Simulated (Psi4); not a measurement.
# UHF/aug-cc-pVTZ (density fitting, sweep point 2) run of CHClNSi (SMILES N#C[SiH]Cl)

What is the vertical ionisation energy of CHClNSi at UHF/aug-cc-pVTZ (density fitting, sweep point 2)? 

The calculation is run with Psi4 1.11.

## 1. The structure to begin with

CHClNSi: 5 atoms, total charge 0, spin state doublet. As SMILES, `N#C[SiH]Cl`. Geometry: relaxed at PBE0-D4/def2-TZVP.

Bond lengths: N1–C2 1.154 Å, C2–Si3 1.834 Å, Si3–Cl4 2.035 Å, Si3–H5 1.481 Å. Angles: N1–C2–Si3 174.6°, C2–Si3–Cl4 109.0°, C2–Si3–H5 108.9°, Cl4–Si3–H5 110.9°.

## 2. A single-point energy at UHF/aug-cc-pVTZ (density fitting, sweep point 2)

chclnsi.in reads:

```
memory 1.6 GB

molecule molecule1 {
  0 2
  N     -1.370200     0.130500    -1.827500
  C     -0.756100     0.007500    -0.858000
  Si     0.105400    -0.310100     0.730000
  Cl     2.040100    -0.810700     0.347000
  H      0.030700     0.909000     1.567100
  units angstrom
  symmetry c1
}

set {
  reference uhf
  puream true
  scf_type df
  maxiter 150
}

e = energy('scf/aug-cc-pVTZ')
print_variables()
```

The run is started by

```
psi4 chclnsi.in chclnsi.out -n 1
```

chclnsi.out:

```text
[...]
  Running in c1 symmetry.
[...]
  Nuclear repulsion =  165.292693087771681
[...]
  Multiplicity = 2
[...]
  Nalpha       = 23
  Nbeta        = 22
[...]
    Number of basis functions: 215
[...]
   @DF-UHF iter   1:  -841.27140507580816   -8.91628e-01   2.01863e-03 DIIS/ADIIS
[...]
   @DF-UHF iter  16:  -841.41177417609651   -8.99693e-07   6.60521e-07 DIIS
[...]
   @S^2 Observed:                8.020053880E-01
[...]
    Orbital Energies [Eh]
    ---------------------
    Alpha Occupied:
       1A   -104.863528     2A    -68.879908     3A    -15.607861
       4A    -11.268763     5A    -10.589637     6A     -8.057171
       7A     -8.055008     8A     -8.054528     9A     -6.224186
      10A     -4.336003    11A     -4.327409    12A     -4.326404
      13A     -1.248037    14A     -1.135260    15A     -0.817626
      16A     -0.646346    17A     -0.578031    18A     -0.574523
      19A     -0.536242    20A     -0.509684    21A     -0.499706
      22A     -0.491582    23A     -0.381061
    Alpha Virtual:
      24A      0.028576    25A      0.037272    26A      0.046555
[...]
  @DF-UHF Final Energy:  -841.41177417609651
   => Energetics <=
    Nuclear Repulsion Energy =            165.2926930877716813
    One-Electron Energy =               -1489.9939865747446675
    Two-Electron Energy =                 483.2895193108765852
    Total Energy =                       -841.4117741760965146
  UHF NO Occupations:
  HONO-2 :   21  A 1.9939941
  HONO-1 :   22  A 1.9821431
[...]
 Multipole Moments:
 ------------------------------------------------------------------------------------
     Multipole            Electronic (a.u.)      Nuclear  (a.u.)        Total (a.u.)
 ------------------------------------------------------------------------------------
 L = 1.  Multiply by 2.5417464519 to convert [e a0] to [Debye]
 Dipole X            :          2.1629822           -1.8534757            0.3095065
 Dipole Y            :         -1.6570399            1.6027199           -0.0543200
 Dipole Z            :          0.0241890            1.1734723            1.1976613
 Magnitude           :                                                    1.2381993
[...]
```

Run time: 5.4 s. Hardware: 1 thread of Intel Xeon 6975P-C (Granite Rapids), shared host; peak memory 0.51 GiB.

## 3. The singlet cation, same level

chclnsi.dat reads:

```
memory 1600 mb

molecule molecule1 {
  1 1
  N     -1.370200     0.130500    -1.827500
  C     -0.756100     0.007500    -0.858000
  Si     0.105400    -0.310100     0.730000
  Cl     2.040100    -0.810700     0.347000
  H      0.030700     0.909000     1.567100
  symmetry c1
}

set basis aug-cc-pVTZ
set puream true
set scf_type df

result = energy('scf')
```

The run is started by

```
psi4 -i chclnsi.dat -o chclnsi.out -n 1
```

chclnsi.out:

```text
[...]
  Running in c1 symmetry.
[...]
  Nuclear repulsion =  165.292693087771681
[...]
  Multiplicity = 1
[...]
  Nalpha       = 22
  Nbeta        = 22
[...]
    Number of basis functions: 215
[...]
   @DF-RHF iter   1:  -840.94774551606736   -5.67968e-01   1.98319e-03 DIIS/ADIIS
[...]
   @DF-RHF iter  10:  -841.06646749366803   -2.07173e-07   3.61755e-07 DIIS
[...]
    Orbital Energies [Eh]
    ---------------------
    Doubly Occupied:
       1A   -105.104401     2A    -69.187825     3A    -15.825369
       4A    -11.480646     5A    -10.827022     6A     -8.293237
       7A     -8.291832     8A     -8.291451     9A     -6.523438
      10A     -4.630216    11A     -4.627877    12A     -4.627300
      13A     -1.443242    14A     -1.355736    15A     -1.037425
      16A     -0.865392    17A     -0.796581    18A     -0.775294
      19A     -0.732323    20A     -0.713363    21A     -0.694113
      22A     -0.689524
[...]
  @DF-RHF Final Energy:  -841.06646749366803
   => Energetics <=
    Nuclear Repulsion Energy =            165.2926930877716813
    One-Electron Energy =               -1479.0912278642122146
    Two-Electron Energy =                 472.7320672827726753
    Total Energy =                       -841.0664674936679148
[...]
 Multipole Moments:
 ------------------------------------------------------------------------------------
     Multipole            Electronic (a.u.)      Nuclear  (a.u.)        Total (a.u.)
 ------------------------------------------------------------------------------------
 L = 1.  Multiply by 2.5417464519 to convert [e a0] to [Debye]
 Dipole X            :          1.4372606           -1.8534757           -0.4162150
 Dipole Y            :         -1.8284933            1.6027199           -0.2257734
 Dipole Z            :          0.9027323            1.1734723            2.0762046
 Magnitude           :                                                    2.1295150
[...]
```

Wall time 3.6 s (1 thread of Intel Xeon 6975P-C (Granite Rapids), shared host); peak memory 0.51 GiB.

## 4. Results

Level: UHF/aug-cc-pVTZ (density fitting, sweep point 2).

```
                                           quantity          value
                      doublet CHClNSi: total energy  -841.41177 Eh
                     doublet CHClNSi: dipole moment         3.15 D
doublet CHClNSi: HOMO energy (highest over α and β)      -10.37 eV
 doublet CHClNSi: LUMO energy (lowest over α and β)       -0.03 eV
                              doublet CHClNSi: ⟨S²⟩          0.802
                       singlet cation: total energy  -841.06647 Eh
                        singlet cation: HOMO energy      -18.76 eV
                        singlet cation: LUMO energy       -8.34 eV
                      singlet cation: HOMO–LUMO gap       10.43 eV
 vertical ionisation energy (to the singlet cation)       9.396 eV
```

**Reading.** Removing an electron at fixed nuclei costs 9.40 eV (217 kcal/mol). Only the singlet of the ionised species was computed; a triplet could lie lower.
